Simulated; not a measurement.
**Ge (Fd-3m): all-electron LAPW single point**

All numbers are computed with an electronic-structure code through its Python package. Level of theory: DFT PBE, all-electron LAPW.

## (1) The system

Symmetry: Fd-3m, No. 227, cubic system. Conventional cell: a = 5.658 Å, b = 5.658 Å, c = 5.658 Å, α = 90.00°, β = 90.00°, γ = 90.00°. Ge (site symmetry -43m) is surrounded by 4 Ge at 2.45 Å.

No structure file is read: the coordinates are typed or built in the script.

## (2) Script

lapw.py reads:

```python
"""Ge with all its electrons on LAPW."""

import warnings

import dft as az
from ase.data import atomic_numbers
import numpy as np
import spglib

FUNCTIONAL = "PBE"

warnings.simplefilter("ignore", az.DeckWarning)

lattice = az.Lattice.of(
    (0.0, 2.82891, 2.82891),
    (2.82891, 0.0, 2.82891),
    (2.82891, 2.82891, 0.0),
)
sites = [
    ("Ge", (0.0, 0.0, 0.0)),
    ("Ge", (0.25, 0.25, 0.25)),
]
crystal = az.Crystal(lattice=lattice)
for symbol, position in sites:
    crystal = crystal.atom(symbol, position)

job = (
    crystal.calculation()
    .functional(FUNCTIONAL)
    .kpoints(6)
    .occupations(az.OccupationsMethod.FIXED)
    .pseudopotentials("all_electron", lapw=True)
    .stress()
    .forces()
)
def show(event):
    row = event["data"]
    if event["event"] == "scf_iter" and row.get("harris_foulkes_ev") is not None:
        print(f"  iteration {row['iter']:3d}  Harris-Foulkes {row['harris_foulkes_ev']:.5f} eV  residual {row['dr2_ev']:.2e}")


result = job.session().plan().execute(on_event=show)
r = result.report

n_atoms = len(r["lattice"]["sites"])
print("F =", round(r["free_energy_ev"], 4), "eV for", n_atoms, "atoms")
print("E(sigma -> 0) =", round(r["energy_sigma0_ev"], 4), "eV, TS =", round(r["entropy_ts_ev"], 5), "eV")
print("closed by", r["closed_by"], "after", r["n_iterations"], "iterations")

# the stress is positive in compression
stress = np.array(r["stress_gpa"])
print(f"pressure {np.trace(stress) / 3:.3f} GPa")
print("stress tensor, GPa, positive in compression")
print(np.round(stress, 3) + 0.0)

spg_cell = (result.lattice.cell_ang, [s.position_frac for s in result.lattice.sites], [atomic_numbers[s.symbol] for s in result.lattice.sites])
# space group as spglib finds it
for tolerance in (1e-5, 1e-3, 1e-1):
    print(f"symprec {tolerance:g} A: {spglib.get_spacegroup(spg_cell, symprec=tolerance)}")
print("operations used by the run:", r["n_symmetry_ops"])

# forces, one row an atom
forces = np.array(r["forces_ev_ang"])
norms = np.linalg.norm(forces, axis=1)
print("largest force {:.4f} eV/A on atom {}".format(norms.max(), norms.argmax()))
print(np.array2string(forces, precision=4, suppress_small=True))

errors = r["lapw_basis_errors"]
print(f"estimated basis error {1000 * errors['total_ev_per_atom']:.3f} meV/atom, target {1000 * errors['basis_error_target_ev_per_atom']:.3f}")
for sphere in errors["spheres"]:
    print(f"  {sphere['species']:2s} muffin-tin radius {sphere['muffin_tin_radius_ang']:.3f} A, core shells {sphere['core_shells']}")
```

## (3) The input behind the calls

The package turns the script's settings into the engine's input:

```yaml
crystal:
  lattice:
    - [0.0, 2.82891, 2.82891]
    - [2.82891, 0.0, 2.82891]
    - [2.82891, 2.82891, 0.0]
  atoms:
    - { symbol: Ge, position: [0.0, 0.0, 0.0] }
    - { symbol: Ge, position: [0.25, 0.25, 0.25] }
kpoints:
  mp_grid:
    grid: [6, 6, 6]
hamiltonian:
  xc: pbe
  pseudopotentials:
    kind: all_electron
    lapw: {}
scf:
  occupations:
    method: fixed
output:
  forces: true
  stress: true
```

## (4) The run

Command:

```
python lapw.py
```

What time and memory should one allow on 1 thread of Intel Xeon Platinum 8488C (Sapphire Rapids), shared host?

About 7.7 s, with a peak of 0.4 GiB.
